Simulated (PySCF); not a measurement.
# From one method to the next for SbTe, part 2 of 3

PySCF 2.14.0; each run moves one setting of the base script, with the edits that it forces. Earlier steps stand in the parts before.

## (3) CASCI (ROHF)

Run 1 changes step after the SCF: none → casci; SCF type: UKS → ROHF; functional: scan → none (Hartree–Fock); active space: none → 5 electrons in 6 orbitals.

Input file input.py:

```python
from pyscf import gto, scf, mcscf

mol = gto.M(
    atom='Sb 0 0 0; Te 0 0 2.685',
    basis='crenbl',
    ecp={'Sb': 'crenbl', 'Te': 'crenbl'},
    charge=0,
    spin=1,
    verbose=4,
)
mf = scf.ROHF(mol)
mf.kernel()
mc = mcscf.CASCI(mf, 6, 5)
mc.kernel()
mc.analyze()
mf.dip_moment()
print('orbital energies (hartree):', mf.mo_energy[..., max(0, mol.nelec[1]-3):mol.nelec[0]+3].round(4))
```

Run with:

```console
> OMP_NUM_THREADS=1 python input.py
```

The log of the run:

```text
[... 20 set-up lines left out, the same as in an earlier log ...]
******** <class 'pyscf.scf.rohf.ROHF'> ********
method = ROHF
[... 12 set-up lines left out, the same as in an earlier log ...]
num. doubly occ = 15  num. singly occ = 1
[... 1 set-up line left out, the same as in an earlier log ...]
init E= -161.21716302272

WARN: HOMO -0.67851909515443 >= LUMO -0.678519095154427

cycle= 1 E= -174.28150631  delta_E= -13.1  |g|= 2.07  |ddm|= 12.9
  HOMO = -0.0696629680439205  LUMO = 0.0128869055816569  gap/eV = 2.24630
cycle= 2 E= -174.615686873008  delta_E= -0.334  |g|= 1.04  |ddm|= 10.3
  HOMO = -0.134025368653345  LUMO = -0.0224568626338053  gap/eV = 3.03593
cycle= 3 E= -174.842566571327  delta_E= -0.227  |g|= 0.43  |ddm|= 3.33
  HOMO = -0.167593757560309  LUMO = -0.0531684111570083  gap/eV = 3.11367
cycle= 4 E= -174.925356155589  delta_E= -0.0828  |g|= 0.0346  |ddm|= 1.62
  HOMO = -0.149983727835143  LUMO = -0.04859626154184  gap/eV = 2.75889
cycle= 5 E= -174.92684252471  delta_E= -0.00149  |g|= 0.0184  |ddm|= 0.145
  HOMO = -0.150372068267259  LUMO = -0.0493955577690848  gap/eV = 2.74771
cycle= 6 E= -174.927569484938  delta_E= -0.000727  |g|= 0.0139  |ddm|= 0.0528
  HOMO = -0.151809132337162  LUMO = -0.0498420228781387  gap/eV = 2.77467
cycle= 7 E= -174.928252096131  delta_E= -0.000683  |g|= 0.0107  |ddm|= 0.0577
  HOMO = -0.153121957432618  LUMO = -0.0500632515122834  gap/eV = 2.80437
cycle= 8 E= -174.928854071619  delta_E= -0.000602  |g|= 0.00378  |ddm|= 0.0863
  HOMO = -0.153477890559829  LUMO = -0.0499742662325224  gap/eV = 2.81648
cycle= 9 E= -174.928873463517  delta_E= -1.94e-05  |g|= 0.00238  |ddm|= 0.0265
  HOMO = -0.153141674098763  LUMO = -0.0499505310370116  gap/eV = 2.80797
cycle= 10 E= -174.92891580286  delta_E= -4.23e-05  |g|= 0.00126  |ddm|= 0.0204
  HOMO = -0.1534565991045  LUMO = -0.0500092746498089  gap/eV = 2.81495
cycle= 11 E= -174.928924098229  delta_E= -8.3e-06  |g|= 0.000507  |ddm|= 0.012
  HOMO = -0.153222347654051  LUMO = -0.0499930960597723  gap/eV = 2.80901
cycle= 12 E= -174.928926063735  delta_E= -1.97e-06  |g|= 6.44e-05  |ddm|= 0.00531
  HOMO = -0.153225331010162  LUMO = -0.0500030581733013  gap/eV = 2.80882
cycle= 13 E= -174.928926062104  delta_E= 1.63e-09  |g|= 5.41e-05  |ddm|= 0.000593
  HOMO = -0.153216952541559  LUMO = -0.0500018941832192  gap/eV = 2.80862
cycle= 14 E= -174.928926073889  delta_E= -1.18e-08  |g|= 7.05e-06  |ddm|= 0.000477
  HOMO = -0.153217341673076  LUMO = -0.0500021014877188  gap/eV = 2.80863
cycle= 15 E= -174.928926074042  delta_E= -1.53e-10  |g|= 8.76e-07  |ddm|= 5.46e-05
  HOMO = -0.153217131132599  LUMO = -0.0500021062219971  gap/eV = 2.80862
Extra cycle  E= -174.928926074045  delta_E= -3.01e-12  |g|= 4.37e-07  |ddm|= 5.78e-06
converged SCF energy = -174.928926074045

******** <class 'pyscf.mcscf.casci.CASCI'> ********
CAS (3e+2e, 6o), ncore = 13, nvir = 45
natorb = False
canonicalization = True
sorting_mo_energy = False
******** <class 'pyscf.fci.direct_spin1.FCISolver'> ********
max. cycles = 200
conv_tol = 1e-08
davidson only = False
linear dependence = 1e-12
level shift = 0.001
max iter space = 12
nroots = 1
pspace_size = 400
spin = None
Density matrix diagonal elements [1.96770549e+00 1.77060213e+00 1.02751808e+00 2.32170544e-01
 1.70941785e-03 2.94334172e-04]
CASCI converged
CASCI E = -174.962743267183  E(CI) = -4.08787043097635  S^2 = 0.7500000
Natural occ [1.96770807e+00 1.77296922e+00 1.02751550e+00 2.29803454e-01
 1.91721524e-03 8.65367839e-05]
Natural orbital (expansion on meta-Lowdin AOs) in CAS space
               #1        #2        #3        #4        #5
0 Sb 5s          0.00000  -0.00000  -0.00000   0.00000  -0.06946
0 Sb 6s          0.00000  -0.00000   0.00000  -0.00000   0.16479
0 Sb 7s         -0.00000   0.00000   0.00000  -0.00000   0.06600
0 Sb 5px         0.03662   0.00693   0.04372   0.00366  -0.00000
0 Sb 5py        -0.00552   0.04598  -0.00659   0.02431   0.00000
0 Sb 5pz         0.00000  -0.00000  -0.00000  -0.00000   0.06026
0 Sb 6px         0.04160   0.01178   0.21264   0.01610  -0.00000
0 Sb 6py        -0.00627   0.07816  -0.03204   0.10688   0.00000
0 Sb 6pz         0.00000  -0.00000  -0.00000   0.00000   0.29745
0 Sb 7px         0.34419   0.09075   0.89789   0.11559  -0.00000
0 Sb 7py        -0.05186   0.60235  -0.13528   0.76718   0.00000
0 Sb 7pz         0.00000  -0.00000  -0.00000   0.00000   0.58543
0 Sb 4dxy        0.00469  -0.02988  -0.00203   0.02252   0.00000
0 Sb 4dyz       -0.00000   0.00000   0.00000  -0.00000   0.04761
0 Sb 4dz^2      -0.03112  -0.00450   0.01345   0.00339   0.00000
0 Sb 4dxz        0.00000   0.00000   0.00000  -0.00000  -0.00015
0 Sb 4dx2-y2    -0.00000  -0.00000  -0.00000   0.00000   0.00000
0 Sb 5dxy        0.00043  -0.00305   0.00027   0.00029  -0.00000
0 Sb 5dyz       -0.00000  -0.00000  -0.00000  -0.00000   0.00260
0 Sb 5dz^2      -0.00284  -0.00046  -0.00179   0.00004  -0.00000
0 Sb 5dxz       -0.00000   0.00000  -0.00000   0.00000  -0.00004
0 Sb 5dx2-y2    -0.00000   0.00000  -0.00000  -0.00000   0.00026
0 Sb 6dxy       -0.01232   0.08316   0.00626  -0.06177  -0.00000
0 Sb 6dyz       -0.00000   0.00000   0.00000  -0.00000   0.13490
0 Sb 6dz^2       0.08179   0.01253  -0.04156  -0.00931  -0.00000
0 Sb 6dxz       -0.00000   0.00000   0.00000   0.00000  -0.00083
0 Sb 6dx2-y2    -0.00000   0.00000   0.00000  -0.00000   0.00007
0 Sb 7dxy       -0.00669   0.03927   0.00358  -0.03758  -0.00000
0 Sb 7dyz       -0.00000   0.00000   0.00000  -0.00000   0.09022
0 Sb 7dz^2       0.04442   0.00592  -0.02373  -0.00566  -0.00000
0 Sb 7dxz        0.00000  -0.00000   0.00000  -0.00000  -0.00031
0 Sb 7dx2-y2    -0.00000  -0.00000  -0.00000   0.00000   0.00007
1 Te 5s          0.00000   0.00000   0.00000   0.00000   0.06346
1 Te 6s         -0.00000   0.00000  -0.00000   0.00000  -0.15338
1 Te 7s         -0.00000   0.00000  -0.00000   0.00000  -0.11802
1 Te 5px         0.05708   0.00839   0.00787  -0.00096   0.00000
1 Te 5py        -0.00860   0.05572  -0.00119  -0.00640   0.00000
1 Te 5pz        -0.00000   0.00000   0.00000  -0.00000   0.01654
1 Te 6px         0.17563   0.01922  -0.08267  -0.01700   0.00000
1 Te 6py        -0.02646   0.12757   0.01246  -0.11286  -0.00000
1 Te 6pz        -0.00000  -0.00000   0.00000  -0.00000   0.03777
1 Te 7px         0.90100   0.11427  -0.33512  -0.08986  -0.00000
1 Te 7py        -0.13575   0.75845   0.05049  -0.59645  -0.00000
1 Te 7pz        -0.00000   0.00000   0.00000  -0.00000   0.63697
1 Te 4dxy       -0.00165   0.01973  -0.00306   0.01946   0.00000
1 Te 4dyz       -0.00000   0.00000   0.00000   0.00000  -0.06581
1 Te 4dz^2      -0.01098  -0.00297  -0.02034  -0.00293  -0.00000
1 Te 4dxz       -0.00000  -0.00000   0.00000  -0.00000  -0.00022
1 Te 4dx2-y2     0.00000   0.00000  -0.00000  -0.00000  -0.00001
1 Te 5dxy        0.00065  -0.00543   0.00070  -0.00324   0.00000
1 Te 5dyz        0.00000  -0.00000   0.00000   0.00000  -0.00385
1 Te 5dz^2      -0.00435  -0.00082  -0.00462  -0.00049   0.00000
1 Te 5dxz        0.00000   0.00000   0.00000  -0.00000   0.00004
1 Te 5dx2-y2     0.00000   0.00000  -0.00000   0.00000  -0.00026
1 Te 6dxy       -0.00360   0.04804  -0.00703   0.04882  -0.00000
1 Te 6dyz       -0.00000   0.00000  -0.00000   0.00000  -0.21155
1 Te 6dz^2      -0.02391  -0.00724  -0.04666  -0.00736   0.00000
1 Te 6dxz       -0.00000  -0.00000  -0.00000  -0.00000  -0.00089
1 Te 6dx2-y2    -0.00000   0.00000   0.00000   0.00000  -0.00006
1 Te 7dxy       -0.00034   0.00648  -0.00203   0.01355  -0.00000
1 Te 7dyz       -0.00000  -0.00000   0.00000  -0.00000  -0.04686
1 Te 7dz^2       0.00228   0.00098   0.01346   0.00204   0.00000
1 Te 7dxz       -0.00000  -0.00000  -0.00000   0.00000  -0.00010
1 Te 7dx2-y2     0.00000  -0.00000   0.00000  -0.00000   0.00009
               #6
0 Sb 5s         -0.02176
0 Sb 6s          0.15405
0 Sb 7s          0.00624
0 Sb 5px         0.00000
0 Sb 5py        -0.00000
0 Sb 5pz        -0.03696
0 Sb 6px         0.00000
0 Sb 6py        -0.00000
0 Sb 6pz        -0.83418
0 Sb 7px        -0.00000
0 Sb 7py         0.00000
0 Sb 7pz         0.32791
0 Sb 4dxy       -0.00000
0 Sb 4dyz        0.07378
0 Sb 4dz^2       0.00000
0 Sb 4dxz        0.00121
0 Sb 4dx2-y2     0.00002
0 Sb 5dxy       -0.00000
0 Sb 5dyz        0.02270
0 Sb 5dz^2      -0.00000
0 Sb 5dxz        0.00010
0 Sb 5dx2-y2    -0.00159
0 Sb 6dxy        0.00000
0 Sb 6dyz        0.30118
0 Sb 6dz^2      -0.00000
0 Sb 6dxz        0.00516
0 Sb 6dx2-y2    -0.00013
0 Sb 7dxy        0.00000
0 Sb 7dyz        0.12125
0 Sb 7dz^2      -0.00000
0 Sb 7dxz        0.00091
0 Sb 7dx2-y2    -0.00044
1 Te 5s         -0.01182
1 Te 6s         -0.09804
1 Te 7s         -0.05364
1 Te 5px        -0.00000
1 Te 5py         0.00000
1 Te 5pz        -0.02138
1 Te 6px        -0.00000
1 Te 6py        -0.00000
1 Te 6pz         0.13295
1 Te 7px         0.00000
1 Te 7py        -0.00000
1 Te 7pz        -0.01810
1 Te 4dxy        0.00000
1 Te 4dyz        0.05080
1 Te 4dz^2       0.00000
1 Te 4dxz        0.00013
1 Te 4dx2-y2     0.00007
1 Te 5dxy       -0.00000
1 Te 5dyz       -0.00160
1 Te 5dz^2       0.00000
1 Te 5dxz       -0.00022
1 Te 5dx2-y2     0.00031
1 Te 6dxy        0.00000
1 Te 6dyz        0.16073
1 Te 6dz^2       0.00000
1 Te 6dxz        0.00109
1 Te 6dx2-y2     0.00003
1 Te 7dxy        0.00000
1 Te 7dyz        0.00998
1 Te 7dz^2      -0.00000
1 Te 7dxz       -0.00001
1 Te 7dx2-y2    -0.00013
<mo_coeff-mcscf|mo_coeff-hf>  1      1        0.99683180
<mo_coeff-mcscf|mo_coeff-hf>  2      2        0.99999765
<mo_coeff-mcscf|mo_coeff-hf>  3      3        0.99999855
<mo_coeff-mcscf|mo_coeff-hf>  4      4        0.99999983
<mo_coeff-mcscf|mo_coeff-hf>  5      5        0.99683823
<mo_coeff-mcscf|mo_coeff-hf>  6      6        0.98100545
<mo_coeff-mcscf|mo_coeff-hf>  7      7        0.99999765
<mo_coeff-mcscf|mo_coeff-hf>  8      8        0.99999983
<mo_coeff-mcscf|mo_coeff-hf>  9      9        0.98100922
<mo_coeff-mcscf|mo_coeff-hf>  10     10       0.99999855
<mo_coeff-mcscf|mo_coeff-hf>  11     11       0.99577917
<mo_coeff-mcscf|mo_coeff-hf>  12     12       0.99415450
<mo_coeff-mcscf|mo_coeff-hf>  13     13       0.99836923
<mo_coeff-mcscf|mo_coeff-hf>  14     14       1.00000000
<mo_coeff-mcscf|mo_coeff-hf>  15     15       1.00000000
<mo_coeff-mcscf|mo_coeff-hf>  16     16       1.00000000
<mo_coeff-mcscf|mo_coeff-hf>  17     17       1.00000000
<mo_coeff-mcscf|mo_coeff-hf>  18     18       1.00000000
<mo_coeff-mcscf|mo_coeff-hf>  19     19       1.00000000
<mo_coeff-mcscf|mo_coeff-hf>  20     20       0.99964818
<mo_coeff-mcscf|mo_coeff-hf>  21     21       0.99969893
<mo_coeff-mcscf|mo_coeff-hf>  22     22       0.98231341
<mo_coeff-mcscf|mo_coeff-hf>  23     23       0.99633427
<mo_coeff-mcscf|mo_coeff-hf>  24     25       0.99560862
<mo_coeff-mcscf|mo_coeff-hf>  25     24       0.97988880
<mo_coeff-mcscf|mo_coeff-hf>  26     26       0.99606415
<mo_coeff-mcscf|mo_coeff-hf>  27     27       0.99535325
<mo_coeff-mcscf|mo_coeff-hf>  28     28       0.99996887
<mo_coeff-mcscf|mo_coeff-hf>  29     29       0.99985297
<mo_coeff-mcscf|mo_coeff-hf>  30     30       0.99552129
<mo_coeff-mcscf|mo_coeff-hf>  31     31       0.99775764
<mo_coeff-mcscf|mo_coeff-hf>  32     32       0.99995849
<mo_coeff-mcscf|mo_coeff-hf>  33     33       0.99996930
<mo_coeff-mcscf|mo_coeff-hf>  34     34       0.99939993
<mo_coeff-mcscf|mo_coeff-hf>  35     35       0.99943680
<mo_coeff-mcscf|mo_coeff-hf>  36     36       0.99951983
<mo_coeff-mcscf|mo_coeff-hf>  37     37       0.99998335
<mo_coeff-mcscf|mo_coeff-hf>  38     38       0.99999902
<mo_coeff-mcscf|mo_coeff-hf>  39     39       0.99999403
<mo_coeff-mcscf|mo_coeff-hf>  40     40       0.99999448
<mo_coeff-mcscf|mo_coeff-hf>  41     41       0.99997350
<mo_coeff-mcscf|mo_coeff-hf>  42     42       0.99965462
<mo_coeff-mcscf|mo_coeff-hf>  43     43       0.99999963
<mo_coeff-mcscf|mo_coeff-hf>  44     44       0.99987363
<mo_coeff-mcscf|mo_coeff-hf>  45     45       0.99987855
<mo_coeff-mcscf|mo_coeff-hf>  46     46       0.99772854
<mo_coeff-mcscf|mo_coeff-hf>  47     47       0.99987529
<mo_coeff-mcscf|mo_coeff-hf>  48     48       0.99988012
<mo_coeff-mcscf|mo_coeff-hf>  49     49       0.99801603
<mo_coeff-mcscf|mo_coeff-hf>  50     50       0.99999906
<mo_coeff-mcscf|mo_coeff-hf>  51     51       0.99999909
<mo_coeff-mcscf|mo_coeff-hf>  52     52       0.99997793
<mo_coeff-mcscf|mo_coeff-hf>  53     53       0.99998418
<mo_coeff-mcscf|mo_coeff-hf>  54     54       0.99999997
<mo_coeff-mcscf|mo_coeff-hf>  55     55       0.99999983
<mo_coeff-mcscf|mo_coeff-hf>  56     56       0.99999982
<mo_coeff-mcscf|mo_coeff-hf>  57     57       0.99998390
<mo_coeff-mcscf|mo_coeff-hf>  58     58       0.99998807
<mo_coeff-mcscf|mo_coeff-hf>  59     59       0.99999999
<mo_coeff-mcscf|mo_coeff-hf>  60     60       0.99999994
<mo_coeff-mcscf|mo_coeff-hf>  61     61       0.99999993
<mo_coeff-mcscf|mo_coeff-hf>  62     62       0.99998796
<mo_coeff-mcscf|mo_coeff-hf>  63     63       0.99999983
<mo_coeff-mcscf|mo_coeff-hf>  64     64       0.99999994
** Largest CI components **
  [alpha occ-orbitals] [beta occ-orbitals]            CI coefficient
  [0 1 2]              [0 1]                           0.922005566480
  [0 1 3]              [0 2]                          -0.143424430996
  [0 2 3]              [0 1]                          -0.136409164335
  [0 2 3]              [1 2]                          -0.119604126856
  [0 2 3]              [0 3]                           0.281270745352
 ** Mulliken pop on meta-lowdin orthogonal AOs  **
 ** Mulliken pop  **
pop of  0 Sb 5s           1.86135
pop of  0 Sb 6s           0.00266
pop of  0 Sb 7s           0.11897
pop of  0 Sb 5px          0.00470
pop of  0 Sb 5py          0.00399
pop of  0 Sb 5pz          0.00264
pop of  0 Sb 6px          0.05019
pop of  0 Sb 6py          0.01459
pop of  0 Sb 6pz          0.07186
pop of  0 Sb 7px          1.07961
pop of  0 Sb 7py          0.80311
pop of  0 Sb 7pz          0.89852
pop of  0 Sb 4dxy         0.51134
pop of  0 Sb 4dyz         0.51315
pop of  0 Sb 4dz^2        0.51206
pop of  0 Sb 4dxz         0.51038
pop of  0 Sb 4dx2-y2      1.97446
pop of  0 Sb 5dxy         1.41593
pop of  0 Sb 5dyz         1.41017
pop of  0 Sb 5dz^2        1.41576
pop of  0 Sb 5dxz         1.41666
pop of  0 Sb 5dx2-y2      0.00510
pop of  0 Sb 6dxy         0.03258
pop of  0 Sb 6dyz         0.04033
pop of  0 Sb 6dz^2        0.03452
pop of  0 Sb 6dxz         0.01845
pop of  0 Sb 6dx2-y2      0.00157
pop of  0 Sb 7dxy         0.05796
pop of  0 Sb 7dyz         0.06143
pop of  0 Sb 7dz^2        0.05910
pop of  0 Sb 7dxz         0.05453
pop of  0 Sb 7dx2-y2      0.01887
pop of  1 Te 5s           1.86780
pop of  1 Te 6s           0.00938
pop of  1 Te 7s           0.11188
pop of  1 Te 5px          0.00663
pop of  1 Te 5py          0.00569
pop of  1 Te 5pz          0.00355
pop of  1 Te 6px          0.06846
pop of  1 Te 6py          0.03333
pop of  1 Te 6pz          0.06294
pop of  1 Te 7px          1.73854
pop of  1 Te 7py          1.14139
pop of  1 Te 7pz          0.95788
pop of  1 Te 4dxy         0.45320
pop of  1 Te 4dyz         0.45427
pop of  1 Te 4dz^2        0.45329
pop of  1 Te 4dxz         0.45329
pop of  1 Te 4dx2-y2      1.96274
pop of  1 Te 5dxy         1.49428
pop of  1 Te 5dyz         1.48985
pop of  1 Te 5dz^2        1.49412
pop of  1 Te 5dxz         1.49468
pop of  1 Te 5dx2-y2      0.00951
pop of  1 Te 6dxy         0.01626
pop of  1 Te 6dyz         0.02146
pop of  1 Te 6dz^2        0.01518
pop of  1 Te 6dxz         0.01136
pop of  1 Te 6dx2-y2      0.00003
pop of  1 Te 7dxy         0.04114
pop of  1 Te 7dyz         0.04193
pop of  1 Te 7dz^2        0.04104
pop of  1 Te 7dxz         0.04066
pop of  1 Te 7dx2-y2      0.02772
 ** Mulliken atomic charges  **
charge of    0Sb =      0.02346
charge of    1Te =     -0.02346
Mulliken spin population analysis on meta-Lowdin AOs:
 ** Mulliken pop on meta-lowdin orthogonal AOs  **
 ** Mulliken pop  **
pop of  0 Sb 5s           0.00000
pop of  0 Sb 6s           0.00000
pop of  0 Sb 7s           0.00000
pop of  0 Sb 5px          0.00178
pop of  0 Sb 5py          0.00047
pop of  0 Sb 5pz          0.00000
pop of  0 Sb 6px          0.04190
pop of  0 Sb 6py          0.00433
pop of  0 Sb 6pz         -0.00001
pop of  0 Sb 7px          0.74849
pop of  0 Sb 7py          0.20246
pop of  0 Sb 7pz          0.00001
pop of  0 Sb 4dxy        -0.00020
pop of  0 Sb 4dyz         0.00000
pop of  0 Sb 4dz^2        0.00020
pop of  0 Sb 4dxz        -0.00000
pop of  0 Sb 4dx2-y2     -0.00000
pop of  0 Sb 5dxy        -0.00000
pop of  0 Sb 5dyz        -0.00000
pop of  0 Sb 5dz^2        0.00000
pop of  0 Sb 5dxz        -0.00000
pop of  0 Sb 5dx2-y2     -0.00000
pop of  0 Sb 6dxy        -0.00156
pop of  0 Sb 6dyz         0.00000
pop of  0 Sb 6dz^2        0.00183
pop of  0 Sb 6dxz        -0.00000
pop of  0 Sb 6dx2-y2     -0.00000
pop of  0 Sb 7dxy        -0.00044
pop of  0 Sb 7dyz         0.00000
pop of  0 Sb 7dz^2        0.00059
pop of  0 Sb 7dxz        -0.00000
pop of  0 Sb 7dx2-y2     -0.00000
pop of  1 Te 5s           0.00000
pop of  1 Te 6s           0.00000
pop of  1 Te 7s           0.00000
pop of  1 Te 5px          0.00013
pop of  1 Te 5py         -0.00009
pop of  1 Te 5pz         -0.00000
pop of  1 Te 6px          0.00744
pop of  1 Te 6py         -0.00427
pop of  1 Te 6pz          0.00000
pop of  1 Te 7px          0.13067
pop of  1 Te 7py         -0.13754
pop of  1 Te 7pz          0.00001
pop of  1 Te 4dxy         0.00016
pop of  1 Te 4dyz        -0.00000
pop of  1 Te 4dz^2        0.00039
pop of  1 Te 4dxz         0.00000
pop of  1 Te 4dx2-y2     -0.00000
pop of  1 Te 5dxy         0.00001
pop of  1 Te 5dyz         0.00000
pop of  1 Te 5dz^2        0.00002
pop of  1 Te 5dxz        -0.00000
pop of  1 Te 5dx2-y2     -0.00000
pop of  1 Te 6dxy         0.00097
pop of  1 Te 6dyz        -0.00000
pop of  1 Te 6dz^2        0.00203
pop of  1 Te 6dxz        -0.00000
pop of  1 Te 6dx2-y2      0.00000
pop of  1 Te 7dxy         0.00004
pop of  1 Te 7dyz         0.00000
pop of  1 Te 7dz^2        0.00017
pop of  1 Te 7dxz         0.00000
pop of  1 Te 7dx2-y2     -0.00000
 ** Mulliken atomic charges  **
charge of    0Sb =     14.00013
charge of    1Te =     15.99987
spop of 0 Sb 5s         0.00000
spop of 0 Sb 6s         0.00000
spop of 0 Sb 7s         0.00000
spop of 0 Sb 5px        0.00178
spop of 0 Sb 5py        0.00047
spop of 0 Sb 5pz        0.00000
spop of 0 Sb 6px        0.04190
spop of 0 Sb 6py        0.00433
spop of 0 Sb 6pz       -0.00001
spop of 0 Sb 7px        0.74849
spop of 0 Sb 7py        0.20246
spop of 0 Sb 7pz        0.00001
spop of 0 Sb 4dxy      -0.00020
spop of 0 Sb 4dyz       0.00000
spop of 0 Sb 4dz^2      0.00020
spop of 0 Sb 4dxz      -0.00000
spop of 0 Sb 4dx2-y2   -0.00000
spop of 0 Sb 5dxy      -0.00000
spop of 0 Sb 5dyz      -0.00000
spop of 0 Sb 5dz^2      0.00000
spop of 0 Sb 5dxz      -0.00000
spop of 0 Sb 5dx2-y2   -0.00000
spop of 0 Sb 6dxy      -0.00156
spop of 0 Sb 6dyz       0.00000
spop of 0 Sb 6dz^2      0.00183
spop of 0 Sb 6dxz      -0.00000
spop of 0 Sb 6dx2-y2   -0.00000
spop of 0 Sb 7dxy      -0.00044
spop of 0 Sb 7dyz       0.00000
spop of 0 Sb 7dz^2      0.00059
spop of 0 Sb 7dxz      -0.00000
spop of 0 Sb 7dx2-y2   -0.00000
spop of 1 Te 5s         0.00000
spop of 1 Te 6s         0.00000
spop of 1 Te 7s         0.00000
spop of 1 Te 5px        0.00013
spop of 1 Te 5py       -0.00009
spop of 1 Te 5pz       -0.00000
spop of 1 Te 6px        0.00744
spop of 1 Te 6py       -0.00427
spop of 1 Te 6pz        0.00000
spop of 1 Te 7px        0.13067
spop of 1 Te 7py       -0.13754
spop of 1 Te 7pz        0.00001
spop of 1 Te 4dxy       0.00016
spop of 1 Te 4dyz      -0.00000
spop of 1 Te 4dz^2      0.00039
spop of 1 Te 4dxz       0.00000
spop of 1 Te 4dx2-y2   -0.00000
spop of 1 Te 5dxy       0.00001
spop of 1 Te 5dyz       0.00000
spop of 1 Te 5dz^2      0.00002
spop of 1 Te 5dxz      -0.00000
spop of 1 Te 5dx2-y2   -0.00000
spop of 1 Te 6dxy       0.00097
spop of 1 Te 6dyz      -0.00000
spop of 1 Te 6dz^2      0.00203
spop of 1 Te 6dxz      -0.00000
spop of 1 Te 6dx2-y2    0.00000
spop of 1 Te 7dxy       0.00004
spop of 1 Te 7dyz       0.00000
spop of 1 Te 7dz^2      0.00017
spop of 1 Te 7dxz       0.00000
spop of 1 Te 7dx2-y2   -0.00000
Mulliken atomic spins:
spin of  0Sb =      0.99987
spin of  1Te =      0.00013
Dipole moment(X, Y, Z, Debye): -0.00000, -0.00000, -2.69810
orbital energies (hartree): [-0.3628 -0.3261 -0.3123 -0.1532 -0.05    0.0669  0.3628]
```

It took 1.3 s on 1 thread of Arm Neoverse V2, shared host.

Outcome: E(SCF) = -174.928926 Eh, 15 cycles, E(CAS) − E(SCF) = -0.03382 Eh, μ = 2.70 D (of the SCF density).

Natural occupations of the active orbitals: 1.97, 1.77, 1.03, 0.23, 0.00, 0.00. 2 lie more than 0.1 from a whole number, so several configurations matter.

(Part 2 of 3 ends here.)
